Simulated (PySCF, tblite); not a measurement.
# C4H14AsNSi: geometry, infrared bands and NMR shifts

Wanted: the infrared bands and NMR shifts of C4H14AsNSi (`CCC[As](C)[SiH2]N`), by calculation.

Programs: tblite 0.8.0 and PySCF 2.14.0, with density-fitted response routines of our own. Each step states its level of theory. These are calculated values for one molecule in the gas phase, unless marked as measured. Atoms are numbered from 0 throughout.

**1. Starting geometry**

21 atoms, charge 0, multiplicity 1; geometry from: force field or distance geometry start.

Bonds of the start (Å): C0–C1 1.51, C1–C2 1.50, C2–As3 1.95, As3–C4 1.98, As3–Si5 2.29, Si5–N6 1.79, C0–H7 1.10, C0–H8 1.12, C0–H9 1.11, C1–H10 1.10, C1–H11 1.13, C2–H12 1.12, C2–H13 1.12, C4–H14 1.11, C4–H15 1.11, C4–H16 1.11, Si5–H17 1.48, Si5–H18 1.46, N6–H19 1.02, N6–H20 1.05.

**2. Relaxing the molecule with GFN2-xTB**

What the job is given:

```
{"job": {"kind": "relax", "xc": "GFN2-xTB", "basis": "xTB"}, "charge": 0, "multiplicity": 1}
C     -3.347100     0.635000    -0.012500
C     -2.132300     0.027200     0.655000
C     -0.916200     0.630900     0.009500
As     0.779700    -0.019300     0.727100
C      0.711500    -1.995100     0.695500
Si     2.470800     0.663400    -0.660300
N      4.011900     0.970800     0.197800
H     -3.008900     0.981300    -1.005700
H     -3.684300     1.493300     0.618700
H     -4.181400    -0.093500    -0.078000
H     -2.200800     0.166100     1.745700
H     -2.192200    -1.078800     0.417000
H     -0.959700     0.308800    -1.059300
H     -0.951200     1.746600     0.035000
H      0.333700    -2.268500    -0.311300
H      1.728900    -2.404600     0.845700
H      0.002700    -2.370400     1.466100
H      2.064100     1.862500    -1.431300
H      2.729000    -0.410800    -1.620100
H      4.764500     0.474200    -0.288700
H      3.968400     0.697900     1.208300
```

Started as:

```bash
OMP_NUM_THREADS=1 python probes_run.py task.json out
```

One launch serves the whole session: the jobs run in the order shown.

The program printed:

```text
step      E/eV     max force
  0    -617.63309    2.862
  1    -617.90837    2.107
  2    -618.13179    0.821
  3    -618.21612    0.893
  4    -618.27649    0.621
  5    -618.30229    0.496
  6    -618.32812    0.444
  7    -618.34961    0.400
  8    -618.37214    0.448
  9    -618.39052    0.325
 10    -618.40191    0.264
 11    -618.40950    0.171
 12    -618.41806    0.225
 13    -618.42660    0.210
 14    -618.43354    0.186
 15    -618.43873    0.142
 16    -618.44330    0.165
 17    -618.44836    0.198
 18    -618.45419    0.161
 19    -618.45997    0.144
 20    -618.46549    0.160
 21    -618.47154    0.241
 22    -618.47789    0.229
 23    -618.48111    0.352
 24    -618.48549    0.151
 25    -618.48811    0.127
 26    -618.49525    0.208
 27    -618.50002    0.248
 28    -618.50777    0.230
 29    -618.51278    0.140
 30    -618.51498    0.210
 31    -618.51801    0.266
 32    -618.52022    0.172
 33    -618.52592    0.123
 34    -618.52884    0.181
 35    -618.53201    0.152
 36    -618.53391    0.086
 37    -618.53558    0.084
 38    -618.53741    0.087
 39    -618.53942    0.111
 40    -618.54110    0.078
 41    -618.54231    0.079
 42    -618.54341    0.090
 43    -618.54478    0.091
 44    -618.54655    0.098
 45    -618.54831    0.108
 46    -618.55000    0.108
 47    -618.55159    0.087
 48    -618.55324    0.082
 49    -618.55480    0.102
 50    -618.55623    0.127
 51    -618.55744    0.114
 52    -618.55859    0.079
 53    -618.55978    0.092
 54    -618.56102    0.084
 55    -618.56202    0.068
 56    -618.56271    0.069
 57    -618.56313    0.049
 58    -618.56355    0.044
 59    -618.56389    0.035
 60    -618.56421    0.035
 61    -618.56451    0.036
 62    -618.56482    0.041
 63    -618.56505    0.031
 64    -618.56520    0.028
 65    -618.56532    0.028
 66    -618.56549    0.030
 67    -618.56572    0.039
 68    -618.56600    0.035
 69    -618.56630    0.045
 70    -618.56659    0.052
 71    -618.56692    0.052
 72    -618.56732    0.051
 73    -618.56779    0.055
 74    -618.56829    0.049
 75    -618.56882    0.059
 76    -618.56947    0.062
 77    -618.57016    0.057
 78    -618.57088    0.050
 79    -618.57153    0.062
 80    -618.57205    0.069
 81    -618.57248    0.052
 82    -618.57289    0.058
 83    -618.57328    0.036
 84    -618.57356    0.044
 85    -618.57374    0.040
 86    -618.57388    0.040
 87    -618.57404    0.042
 88    -618.57421    0.033
 89    -618.57438    0.034
 90    -618.57454    0.036
 91    -618.57475    0.041
 92    -618.57505    0.041
 93    -618.57533    0.052
 94    -618.57553    0.039
 95    -618.57568    0.034
 96    -618.57583    0.040
 97    -618.57603    0.038
 98    -618.57627    0.035
 99    -618.57647    0.036
100    -618.57663    0.030
101    -618.57678    0.034
102    -618.57694    0.043
103    -618.57709    0.040
104    -618.57725    0.029
105    -618.57742    0.028
106    -618.57759    0.045
107    -618.57778    0.056
108    -618.57795    0.047
109    -618.57807    0.023
110    -618.57814    0.021
111    -618.57819    0.030
112    -618.57824    0.028
113    -618.57831    0.017
114    -618.57835    0.013
115    -618.57839    0.012
116    -618.57841    0.010
117    -618.57844    0.012
118    -618.57847    0.016
119    -618.57851    0.015
120    -618.57855    0.016
121    -618.57860    0.018
122    -618.57864    0.018
123    -618.57868    0.017
124    -618.57871    0.012
125    -618.57874    0.011
126    -618.57878    0.013
127    -618.57883    0.019
128    -618.57888    0.021
129    -618.57892    0.018
130    -618.57896    0.012
131    -618.57898    0.012
132    -618.57899    0.008
```

Step by step: (not every step is listed)

```tsv
step	energy from step 0 (eV)	largest force (eV/Å)
0	0.0000	2.8624
1	-0.2753	2.1066
2	-0.4987	0.8209
3	-0.5830	0.8932
4	-0.6434	0.6208
5	-0.6692	0.4962
6	-0.6950	0.4442
7	-0.7165	0.4004
8	-0.7390	0.4478
19	-0.8269	0.1438
30	-0.8819	0.2101
41	-0.9092	0.0789
52	-0.9255	0.0787
63	-0.9320	0.0307
74	-0.9352	0.0485
85	-0.9407	0.0398
96	-0.9427	0.0396
107	-0.9447	0.0561
118	-0.9454	0.0155
127	-0.9457	0.0186
128	-0.9458	0.0214
129	-0.9458	0.0180
130	-0.9459	0.0124
131	-0.9459	0.0121
132	-0.9459	0.0075
```

Distances of close pairs at the start and the end, largest changes first:

```tsv
bond	before (Å)	after (Å)	change (Å)
Si5–N6	1.790	1.728	-0.062
As3–Si5	2.291	2.331	+0.039
N6–H20	1.048	1.008	-0.039
C1–H11	1.133	1.094	-0.039
C2–As3	1.953	1.989	+0.036
C0–H8	1.117	1.088	-0.029
C2–H12	1.117	1.095	-0.022
C2–H13	1.117	1.095	-0.022
```

The end geometry stands in the next job.

**3. Infrared spectrum with GFN2-xTB**

What the job is given:

```
{"job": {"kind": "ir", "xc": "GFN2-xTB", "basis": "xTB"}, "charge": 0, "multiplicity": 1}
C     -3.324155     0.589971    -0.078794
C     -2.112309     0.100926     0.705732
C     -0.801801     0.541937     0.064206
As     0.789208    -0.073805     1.085989
C      0.723610    -1.972621     0.537635
Si     2.319639     0.618507    -0.529865
N      3.868456     0.492190     0.226268
H     -3.300554     0.202129    -1.095630
H     -3.330294     1.677244    -0.128844
H     -4.248286     0.261601     0.392342
H     -2.161270     0.486778     1.729484
H     -2.138940    -0.991545     0.763698
H     -0.749195     0.165452    -0.962644
H     -0.776399     1.635191     0.010819
H      0.462285    -2.071410    -0.515574
H      1.695438    -2.436918     0.700101
H     -0.010362    -2.520153     1.130522
H      2.003362     1.972471    -1.043323
H      2.441398    -0.229946    -1.727256
H      4.684648     0.770943    -0.293680
H      3.956602     0.798001     1.183046
```

The program printed:

```text
mode    cm-1     km/mol
  1      20.3      1.16
  2      64.1      0.29
  3      70.7      0.10
  4      82.6      0.25
  5     147.3      0.48
  6     160.3      2.10
  7     172.3      0.95
  8     211.8      0.89
  9     224.0      3.79
 10     228.5     15.25
 11     240.8      0.57
 12     304.4      5.81
 13     367.8      0.33
 14     436.2     19.95
 15     537.8    138.46
 16     566.0     16.90
 17     580.4    140.36
 18     632.4     25.46
 19     686.8    286.83
 20     721.9      7.65
 21     799.1     33.75
 22     818.1     92.97
 23     824.6     57.10
 24     839.9    303.49
 25     849.8     36.72
 26     880.6    168.45
 27     943.6      3.21
 28    1007.5     14.20
 29    1077.0      3.13
 30    1108.2      7.49
 31    1217.3      3.80
 32    1225.6      0.48
 33    1277.5      0.23
 34    1313.6      1.54
 35    1337.7      0.50
 36    1415.2      0.88
 37    1460.9      0.54
 38    1467.6      1.44
 39    1474.5      3.10
 40    1488.2      0.16
 41    1504.5      2.81
 42    1506.9      1.14
 43    1526.6     42.58
 44    2071.4    422.36
 45    2163.5    281.96
 46    2905.5     36.30
 47    2925.1     37.23
 48    2931.5     68.87
 49    2948.9     27.46
 50    2969.1     59.52
 51    2974.9     26.29
 52    2992.9     26.75
 53    3022.6     53.47
 54    3025.3     52.56
 55    3030.8     35.01
 56    3457.7      0.90
 57    3496.2      6.64
```

Hardware: 1 thread of Arm Neoverse V1, shared host.

The strongest bands and the atoms that carry them (share of the mass-weighted mode):

```tsv
cm⁻¹	km/mol	atoms
538	138.5	H19 38 %, H20 30 %, N6 13 %, H17 10 %
580	140.4	H18 34 %, H17 31 %
687	286.8	H17 43 %, H18 36 %
818	93.0	H16 31 %, H14 31 %, C4 12 %
840	303.5	H19 23 %, H20 22 %, H17 17 %, H18 13 %
881	168.4	N6 49 %, Si5 37 %
2071	422.4	H17 95 %
2164	282.0	H18 95 %
```

**4. Shielding tensors: PBE0/pcSseg-1**

The job, as its differences from that of step 3:

```diff
@@ -1,2 +1,2 @@
-{"job": {"kind": "ir", "xc": "GFN2-xTB", "basis": "xTB"}, "charge": 0, "multiplicity": 1}
+{"job": {"kind": "nmr", "xc": "PBE0", "basis": "pcSseg-1"}, "charge": 0, "multiplicity": 1}
 C     -3.324155     0.589971    -0.078794
```

With the program's defaults for keys left out, this is: GIAO PBE0/pcSseg-1 NMR shielding, non-relativistic, gas phase.

The program printed:

```text
coarse grid: 74192 points
cycle   1  E = -2739.9881557827  dE = -4.807e-01  |g| = 8.621e-01  |ddm| = 4.067e+00
cycle   2  E = -2739.9413424783  dE =  4.681e-02  |g| = 8.609e-01  |ddm| = 1.122e+00
cycle   3  E = -2740.0693026643  dE = -1.280e-01  |g| = 1.550e-01  |ddm| = 7.922e-01
cycle   4  E = -2740.0747820918  dE = -5.479e-03  |g| = 3.319e-02  |ddm| = 1.715e-01
cycle   5  E = -2740.0749697064  dE = -1.876e-04  |g| = 7.568e-03  |ddm| = 2.901e-02
cycle   6  E = -2740.0749823387  dE = -1.263e-05  |g| = 2.080e-03  |ddm| = 9.249e-03
cycle   7  E = -2740.0749834995  dE = -1.161e-06  |g| = 6.444e-04  |ddm| = 3.166e-03
final grid: 156032 points
cycle   8  E = -2740.0750225440  dE =  2.066e-08  |g| = 8.930e-04  |ddm| = 2.516e-03
cycle   9  E = -2740.0750223301  dE =  2.140e-07  |g| = 1.286e-03  |ddm| = 1.941e-03
cycle  10  E = -2740.0750227416  dE = -4.116e-07  |g| = 7.453e-05  |ddm| = 1.168e-03
cycle  11  E = -2740.0750227430  dE = -1.332e-09  |g| = 9.201e-06  |ddm| = 6.529e-05
cycle  12  E = -2740.0750227430  dE = -1.728e-11  |g| = 2.805e-06  |ddm| = 1.249e-05
converged SCF energy = -2740.0750227430

GIAO shielding tensors (ppm)
atom      isotropic    diamagn.    paramagn.     s11        s22        s33       span
  0 C      167.189     245.032     -77.843    153.278    159.961    188.327     35.049
  1 C      160.186     247.334     -87.149    144.339    162.688    173.529     29.190
  2 C      156.056     252.678     -96.622    142.977    154.619    170.572     27.595
  3 As    1637.043    2878.518   -1241.474   1487.179   1650.130   1773.821    286.642
  4 C      177.813     249.890     -72.077    164.085    175.069    194.286     30.201
  5 Si     366.613     880.321    -513.707    317.786    340.919    441.135    123.348
  6 N      261.786     314.513     -52.727    220.184    255.708    309.465     89.281
  7 H       30.800      29.315       1.485     26.372     29.339     36.689     10.316
  8 H       30.709      28.718       1.992     26.444     28.926     36.757     10.313
  9 H       30.332      26.638       3.694     25.419     27.324     38.252     12.833
 10 H       30.212      31.606      -1.394     24.334     31.047     35.257     10.923
 11 H       30.237      32.617      -2.380     23.625     32.856     34.230     10.605
 12 H       30.350      35.302      -4.952     24.190     31.552     35.309     11.119
 13 H       30.438      34.538      -4.099     24.266     30.416     36.633     12.366
 14 H       30.732      32.400      -1.668     25.971     27.977     38.250     12.279
 15 H       30.429      30.071       0.358     24.588     27.589     39.111     14.523
 16 H       30.342      30.958      -0.615     24.691     27.803     38.534     13.843
 17 H       26.349      30.790      -4.441     21.695     25.982     31.368      9.673
 18 H       26.723      30.534      -3.811     23.412     25.838     30.920      7.509
 19 H       31.736      27.618       4.118     23.077     27.024     45.108     22.031
 20 H       31.738      31.101       0.636     23.301     30.333     41.579     18.278
```

Wall time 53 s (1 thread of Arm Neoverse V1, shared host); peak memory 1.1 GiB.

Shifts follow as δ = σ(reference) − σ, with reference shieldings (ppm) from runs at the same level and on the same kind of geometry: 1H TMS 31.72, 13C TMS 186.9, 29Si TMS 349.2, 15N NH3 267.7, 75As AsH3 1989. The references are single molecules in the gas phase, so shifts against H2O, NH3, PH3, H3PO4 or CFCl3 are not on the usual liquid scales and can be off by tens of ppm. Shifts against hydride references such as AlH4− lie on their own scale. Atoms listed in one row are averaged.

```tsv
atoms	environment	σ (ppm)	δ (ppm)
C2	sp3 CH2 bonded to As	156.1	30.9
C1	sp3 CH2	160.2	26.7
C0	methyl carbon	167.2	19.7
C4	methyl carbon bonded to As	177.8	9.1
H17, H18	hydrogen on a silicon bonded to As, N	26.54	5.18
H10, H11	hydrogen on an sp3 CH2	30.22	1.49
H12, H13	hydrogen on an sp3 CH2 bonded to As	30.39	1.32
H14, H15, H16	hydrogen on a methyl carbon bonded to As	30.50	1.22
H7, H8, H9	hydrogen on a methyl carbon	30.61	1.10
H19, H20	hydrogen on a nitrogen bonded to Si	31.74	-0.02
As3	arsenic bonded to 2 C, Si	1637	352
Si5	silicon bonded to As, N, 2 H	366.6	-17.5
N6	nitrogen bonded to Si, 2 H	261.8	5.9
```

Charges from the same density, by scheme (e):

```tsv
atoms	Mulliken	IAO	Hirshfeld	ESP fit
C0	-0.26	-0.42	-0.12	-0.52
C1	-0.26	-0.24	-0.07	0.35
C2	-0.40	-0.42	-0.12	-0.07
As3	-0.19	0.23	0.12	-0.32
C4	-0.42	-0.60	-0.17	-0.13
Si5	0.70	0.68	0.28	0.76
N6	-0.63	-0.84	-0.33	-0.96
```

Mayer bond orders: C0–C1 1.06, C1–C2 1.01, C2–As3 1.00, As3–C4 1.02, As3–Si5 0.89, Si5–N6 1.03.

**5. Summary of results**

| quantity | value |
| --- | --- |
| strongest single infrared mode (GFN2-xTB) | 2071 cm⁻¹, 422 km/mol |
| zero-point energy (GFN2-xTB) | 106.8 kcal/mol |
| 13C shifts against TMS (PBE0/pcSseg-1) | 30.9, 26.7, 19.7, 9.1 ppm |
| 1H shifts against TMS (PBE0/pcSseg-1, means over atoms taken as alike) | 5.18, 1.49, 1.32, 1.22, 1.10, -0.02 ppm |
| 75As shifts against AsH3 (PBE0/pcSseg-1) | 352 ppm |
| 29Si shifts against TMS (PBE0/pcSseg-1) | -17.5 ppm |
| 15N shifts against NH3 (PBE0/pcSseg-1) | 5.9 ppm |

In words: Relaxing lowered the energy by 0.946 eV in 132 steps; the close pair that moved most is Si5–N6, from 1.790 to 1.728 Å. No mode is imaginary among the 57: a minimum at this level. The strongest single mode, at 2071 cm⁻¹, moves mainly H17. GFN2-xTB is a fitted tight-binding method: band positions and strengths are rough. Its intensities can rank the bands wrongly. At PBE0/pcSseg-1: The largest span, 287 ppm, is at As3, where the paramagnetic term is -1241 ppm. Spin-orbit coupling is left out, which matters for shieldings and couplings at and beside the heavy atoms.
